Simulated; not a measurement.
Write a Python script for the Python package of the program (0.2.0) that makes a short molecular-dynamics run of CH4OSZn, SMILES SC[O][ZnH]. Use: Hartree-Fock, def2-SVP basis, multiplicity 1.

Input file `ch4oszn.xyz`:
```text
8

S     1.06910    1.35200   -0.01950
C     0.63780   -0.23700    0.66910
O    -0.72620   -0.27070    1.05640
Zn   -1.42630    0.08700   -0.67120
H     0.10950    1.22560   -1.10820
H     1.29420   -0.40160    1.54660
H     0.84930   -1.01740   -0.08880
H     1.36910    1.35200   -0.01950
```

`md_ch4oszn.py`:
```python
# -*- coding: utf-8 -*-
import dft as az
import numpy as np


def main():
    geometry = az.Crystal.molecule_from_extxyz('ch4oszn.xyz')

    setup = (
        geometry.calculation()
        .basis(gaussian='def2-SVP')
        .functional('HF')
        .md('nvt_langevin', timestep=0.25, steps=40, temperature=300, initial_velocities='maxwell_boltzmann', seed=39, friction=0.02)
    )
    frames = []
    setup.session().plan().execute(on_event=lambda e: frames.append(e['data']) if e['event'] == 'md_step' else None)
    print('t (fs)   E_pot (eV)      E_kin (eV)   T (K)   d(0-1) (A)')
    for f in frames[::1]:
        xyz = np.array(f['positions_ang'])
        print(f'{f["time_fs"]:6.2f} {f["lagrangian_ev"]:14.5f} {f["e_kin_ev"]:10.5f} {f["temperature_k"]:8.1f} {np.linalg.norm(xyz[0] - xyz[1]):9.4f}')
    print('mean temperature', round(float(np.mean([f['temperature_k'] for f in frames])), 1), 'K')
    symbols = [site.symbol for site in geometry.cartesian_sites]
    with open('last_frame.xyz', 'w') as handle:
        handle.write(f'{len(symbols)}\nt = {frames[-1]["time_fs"]} fs\n')
        handle.writelines('{:2s} {:10.5f} {:10.5f} {:10.5f}\n'.format(s, *xyz) for s, xyz in zip(symbols, frames[-1]['positions_ang']))


if __name__ == '__main__':
    main()
```

Running `python md_ch4oszn.py` prints:
```text
t (fs)   E_pot (eV)      E_kin (eV)   T (K)   d(0-1) (A)
  0.00   -62107.64257    0.27145    262.5    1.7847
  0.25   -62283.98771  149.24594 144327.3    1.7836
  0.50   -62306.92176  179.55413 173636.6    1.7822
  0.75   -62307.08466  179.24112 173333.9    1.7810
  1.00   -62305.59765  176.16582 170360.0    1.7801
  1.25   -62304.64782  173.38684 167672.6    1.7794
  1.50   -62304.08325  170.67361 165048.8    1.7788
  1.75   -62303.72540  168.36001 162811.4    1.7785
  2.00   -62303.48305  166.34308 160860.9    1.7785
  2.25   -62303.31133  164.79968 159368.4    1.7788
  2.50   -62303.18522  163.09854 157723.3    1.7795
  2.75   -62303.08973  161.41481 156095.1    1.7805
  3.00   -62303.01422  160.09278 154816.6    1.7818
  3.25   -62302.95280  158.70125 153471.0    1.7832
  3.50   -62302.90199  157.14089 151962.0    1.7849
  3.75   -62302.85762  155.84440 150708.3    1.7867
  4.00   -62302.81690  154.58729 149492.6    1.7886
  4.25   -62302.77877  153.04507 148001.2    1.7906
  4.50   -62302.74299  151.58006 146584.5    1.7927
  4.75   -62302.70845  150.18744 145237.7    1.7951
  5.00   -62302.67468  148.85924 143953.3    1.7976
  5.25   -62302.64152  147.67519 142808.3    1.8004
  5.50   -62302.60760  145.91434 141105.5    1.8034
  5.75   -62302.57289  144.54300 139779.3    1.8065
  6.00   -62302.53774  142.93865 138227.8    1.8096
  6.25   -62302.50165  141.42768 136766.7    1.8128
  6.50   -62302.46467  140.04092 135425.6    1.8160
  6.75   -62302.42721  138.25556 133699.1    1.8193
  7.00   -62302.39005  136.82447 132315.2    1.8227
  7.25   -62302.35328  135.56657 131098.7    1.8260
  7.50   -62302.31801  134.15312 129731.9    1.8295
  7.75   -62302.28521  132.87137 128492.4    1.8330
  8.00   -62302.25518  131.12196 126800.6    1.8365
  8.25   -62302.22867  130.20844 125917.2    1.8401
  8.50   -62302.20680  128.58328 124345.6    1.8437
  8.75   -62302.19048  126.93853 122755.0    1.8475
  9.00   -62302.17813  125.37389 121242.0    1.8512
  9.25   -62302.16916  124.29792 120201.5    1.8549
  9.50   -62302.16469  122.82575 118777.8    1.8587
  9.75   -62302.16409  122.02205 118000.6    1.8629
 10.00   -62302.16554  120.77447 116794.1    1.8674
mean temperature 139512.5 K
```

`last_frame.xyz`, as written:
```text
8
t = 10.0 fs
S     0.54945    1.39262   -0.00112
C     0.55726   -0.34965    0.67099
O    -0.70529   -0.38518    1.05216
Zn   -1.42570    0.10929   -0.68974
H     0.10060    1.27075   -1.24434
H     1.34905   -0.38050    1.47816
H     0.91241   -1.12877   -0.05478
H    17.88665    1.29412   -0.16233
```

Notes:
- The input holds a mistake (two atoms almost overlap), so what it prints is no property of CH4OSZn.
- The trajectory is only some femtoseconds long, so its temperature is not equilibrated; where the script doesn't relax first, it starts from a rough generated geometry.
- The printed temperature counts all 3N degrees of freedom under Langevin dynamics, so the first row lies under the target.
- Finished in 98 s on 1 thread of Arm Neoverse V1, with other jobs on the host, peak memory 0.27 GiB.

(A comment or docstring line of the script was reworded after the run, the code is as it ran; lines on the test bed's own set-up are left out of the output.)
